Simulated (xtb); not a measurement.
**BSiH3BrCl (SMILES B[SiH](Cl)Br) at GFN2-xTB**

Aim: a geometry optimisation of BSiH3BrCl. 

The calculation is run with xtb 6.7.1 later snapshot.

1 further run of the same task is left out (set aside as unsound or not needed).

### Step 1. The molecule

The species is BSiH3BrCl (7 atoms), meant as a singlet with charge 0. SMILES: `B[SiH](Cl)Br`. All atoms were displaced at random from a relaxed shape. The run starts from this shape.

Bond lengths: B1–Si2 1.960 Å, Si2–Cl3 2.197 Å, Si2–Br4 2.157 Å, B1–H5 1.242 Å, B1–H6 1.063 Å, Si2–H7 1.494 Å. Angles: B1–Si2–Cl3 118.6°, B1–Si2–Br4 105.4°, Cl3–Si2–Br4 99.9°, B1–Si2–H7 134.0°, Cl3–Si2–H7 99.2°, Br4–Si2–H7 91.7°, Si2–B1–H5 123.2°, Si2–B1–H6 118.4°, H5–B1–H6 118.4°.

### Step 2. A structure relaxation at GFN2-xTB

File xcontrol:

```
$chrg 0
$spin 0
$end
```

File input.xyz:

```xyz
7

B     -0.28466     1.23365     0.46656
Si     0.24168    -0.60970     0.05952
Cl     1.74666    -0.95403    -1.50408
Br    -1.48181    -1.50331    -0.88126
H     -0.21739     1.72365     1.60607
H     -0.62725     1.84957    -0.32908
H      0.47587    -1.82901     0.89078
```

Command:

```
$ xtb -o sloppy --input xcontrol --gfn2 -- input.xyz > xtb.out
```

Log:

```text
* xtb version 6.7.1
[...]
          :  # basis functions                  37          :
[...]
          :  # electrons                        24          :
[...]
          :  Hamiltonian                  GFN2-xTB          :
[...]
          :  net charge                          0          :
          :  unpaired electrons                  0          :
[...]
   *** convergence criteria satisfied after 18 iterations ***
[...]
   *** GEOMETRY OPTIMIZATION CONVERGED AFTER 7 ITERATIONS ***
[...]
   *** convergence criteria satisfied after 3 iterations ***
[...]
         ::                     SUMMARY                     ::
         :::::::::::::::::::::::::::::::::::::::::::::::::::::
         :: total energy             -13.194374666751 Eh    ::
         :: gradient norm              0.002230759198 Eh/a0 ::
         :: HOMO-LUMO gap              2.383189364425 eV    ::
         ::.................................................::
         :: SCC energy               -13.248099927369 Eh    ::
         :: -> isotropic ES            0.038851813948 Eh    ::
         :: -> anisotropic ES         -0.007062492145 Eh    ::
         :: -> anisotropic XC         -0.023523425070 Eh    ::
         :: -> dispersion             -0.005202760579 Eh    ::
         :: repulsion energy           0.053725260618 Eh    ::
         :: add. restraining           0.000000000000 Eh    ::
         :: total charge               0.000000000000 e     ::
         :::::::::::::::::::::::::::::::::::::::::::::::::::::
[...]
        12        2.0000           -0.4157839             -11.3141 (HOMO)
        13                         -0.3282033              -8.9309 (LUMO)
[...]
     #   Z          covCN         q      C6AA      α(0)
     1   5          2.820     0.195    18.329     7.152
     2  14          3.489     0.491   101.281    19.501
     3  17          0.810    -0.283   108.071    15.903
     4  35          0.833    -0.204   190.461    22.251
     5   1          0.940    -0.076     4.793     3.423
     6   1          0.939    -0.057     4.275     3.232
     7   1          0.919    -0.065     4.490     3.314
[...]
molecular dipole:
                 x           y           z       tot (Debye)
 q only:       -0.155       0.612       0.935
   full:        1.582       1.306       1.171       6.004
molecular quadrupole (traceless):
[...]
          | TOTAL ENERGY              -13.194374666751 Eh   |
          | GRADIENT NORM               0.002230759198 Eh/α |
          | HOMO-LUMO GAP               2.383189364425 eV   |
           -------------------------------------------------
[...]
```

Standard error:

```text
normal termination of xtb
```

It also wrote xtbopt.xyz:

```text
7
 energy: -13.194374666751 gnorm: 0.002230759198 xtb: 6.7.1
B           -0.21660100714913        1.17046883277914        0.44918439334019
Si           0.21163773971622       -0.67349197266223       -0.01482740777956
Cl           1.73246536273770       -0.77988902294059       -1.37854650336305
Br          -1.63750618248778       -1.58571778423521       -0.91073187501709
H           -0.13968907335258        1.56220455081772        1.54570769208146
H           -0.60092161440184        1.91843147245673       -0.36512381326468
H            0.50371477493741       -1.70118607621553        0.98284751400275
```

It took 0.097 s on 1 thread of Arm Neoverse N1, shared host.

Step by step:

| step | energy from the first frame kept (eV) |
| --- | --- |
| 0 | 0.0000 |
| 1 | -0.4824 |
| 2 | -0.4715 |
| 3 | -0.5612 |
| 4 | -0.5621 |
| 5 | -0.5662 |
| 6 | -0.5667 |

After the run. Bond lengths: B1–Si2 1.949 Å, Si2–Cl3 2.045 Å, Si2–Br4 2.248 Å, B1–H5 1.167 Å, B1–H6 1.171 Å, Si2–H7 1.462 Å. Angles: B1–Si2–Cl3 111.8°, B1–Si2–Br4 107.3°, Cl3–Si2–Br4 109.0°, B1–Si2–H7 123.1°, Cl3–Si2–H7 105.7°, Br4–Si2–H7 98.7°, Si2–B1–H5 121.8°, Si2–B1–H6 120.7°, H5–B1–H6 117.4°.

### Step 3. Results

At GFN2-xTB:

| quantity | value |
| --- | --- |
| total energy at the end | -13.19437 Eh |
| dipole moment | 6.00 D |
| HOMO energy | -11.31 eV |
| LUMO energy | -8.93 eV |
| HOMO–LUMO gap | 2.38 eV |
| dispersion energy | -13.66 kJ/mol |
| mean polarisability (D4 model) | 74.8 bohr³ |

What this shows: At the final geometry: Bond lengths: B1–Si2 1.949 Å, Si2–Cl3 2.045 Å, Si2–Br4 2.248 Å, B1–H5 1.167 Å, B1–H6 1.171 Å, Si2–H7 1.462 Å. Angles: B1–Si2–Cl3 111.8°, B1–Si2–Br4 107.3°, Cl3–Si2–Br4 109.0°, B1–Si2–H7 123.1°, Cl3–Si2–H7 105.7°, Br4–Si2–H7 98.7°, Si2–B1–H5 121.8°, Si2–B1–H6 120.7°, H5–B1–H6 117.4°. The optimisation took 7 steps and changed the energy by -0.567 eV.
